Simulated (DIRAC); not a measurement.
**AcS+: HF/dyall-cv2z (X2C-SO, uncontracted yes)**

We compute a point of an energy scan of AcS+. 

Program for the calculation: DIRAC 26.1 (patched).

13 further runs of the same task are left out: 13 set aside as unsound or not needed.

## 1. Starting point

AcS+ has 2 atoms, charge +1, and is taken as a singlet.

Bond lengths: Ac1–S2 2.573 Å.

## 2. A point of an energy scan at HF/dyall-cv2z (X2C-SO, uncontracted yes)

mol.xyz

```xyz
2
geometry
Ac      0.00000000      0.00000000      0.00000000
S       0.00000000      0.00000000      2.57307234
```

scf.inp

```
# scan
**DIRAC
.WAVE FUNCTION
**HAMILTONIAN
.X2C
**INTEGRALS
*READIN
.UNCONTRACT
**WAVE FUNCTION
.SCF
**MOLECULE
*BASIS
.DEFAULT
dyall.cv2z
*CHARGE
.CHARGE
 1
*END OF INPUT
```

Command:

```bash
$ pam --inp=scf.inp --mol=mol.xyz --noarch --mw=163 --aw=368
```

The program printed:

```text
[...]
It.    1    -16186.46941108      0.00D+00  0.00D+00  0.00D+00               0.13239717s   Atom. scrpot
[...]
It.   21    -26148.61122779     -2.91D-11  3.08D-08  5.83D-08   DIIS   9    3.04600000s   LL
[...]
* Convergence after   21 iterations.
[...]
                                   TOTAL ENERGY
                                   ------------
   Charge of molecule : 1
   Electronic energy                        :    -26441.470599096363
   Other contributions to the total energy
   Nuclear repulsion energy                 :       292.859371304989
[...]
   Total energy                             :    -26148.611227791374
[...]
  * Closed shell, f = 1.0000
   -3945.114450525  ( 2)       -734.568232464  ( 2)       -706.829554733  ( 2)       -587.386638523  ( 2)       -186.325526957  ( 2)
    -173.705799427  ( 2)       -146.128531045  ( 2)       -125.983971814  ( 2)       -120.310488370  ( 2)        -92.314883508  ( 2)
     -48.085928985  ( 2)        -42.407642351  ( 2)        -35.250754125  ( 2)        -26.088190343  ( 2)        -24.743659307  ( 2)
     -12.669747973  ( 2)        -12.333571718  ( 2)        -10.995674500  ( 2)         -9.074703557  ( 2)         -8.765867880  ( 2)
[...]
  * Closed shell, f = 1.0000
    -587.386575927  ( 2)       -146.128517401  ( 2)       -125.983540347  ( 2)       -120.310262451  ( 2)        -35.251483535  ( 2)
     -26.088214855  ( 2)        -24.743637042  ( 2)        -12.669961373  ( 2)        -12.333702148  ( 2)         -7.166247676  ( 2)
      -6.688329849  ( 2)         -3.780300613  ( 2)         -3.538025831  ( 2)         -1.106537882  ( 2)         -0.453924879  ( 2)
  * Virtual eigenvalues, f = 0.0000
[...]
  * Closed shell, f = 1.0000
    -120.309927458  ( 2)        -24.743768111  ( 2)        -12.670286474  ( 2)        -12.333934774  ( 2)         -3.542111084  ( 2)
  * Virtual eigenvalues, f = 0.0000
      -0.138983015  ( 2)          0.040978508  ( 2)          0.047330595  ( 2)          0.073000811  ( 2)          0.245592990  ( 2)
       0.254230127  ( 2)          0.736720603  ( 2)          0.833148855  ( 2)          1.829609225  ( 2)          1.905795637  ( 2)
[...]
  * Closed shell, f = 1.0000
     -12.334212264  ( 2)
  * Virtual eigenvalues, f = 0.0000
       0.047259110  ( 2)          0.244685652  ( 2)          1.902763568  ( 2)         14.932422372  ( 2)         47.763781153  ( 2)
     126.676092051  ( 2)        320.832215528  ( 2)        832.829593732  ( 2)       2436.951716092  ( 2)
[...]
* HOMO - LUMO gap:
    E(LUMO) :    -0.19711182 au (symmetry E1 )
  - E(HOMO) :    -0.45392488 au (symmetry E1 )
  ------------------------------------------
    gap     :     0.25681306 au
[...]
```

It took 75 s on 1 thread of Intel Xeon Platinum 8488C (Sapphire Rapids), shared host; peak memory 0.34 GiB.

## 3. Outcome

Level: HF/dyall-cv2z (X2C-SO, uncontracted yes).

| quantity | value |
| --- | --- |
| total energy | -26148.61123 Eh |
| HOMO energy | -12.35 eV |
| LUMO energy | -5.36 eV |
| HOMO–LUMO gap | 6.99 eV |
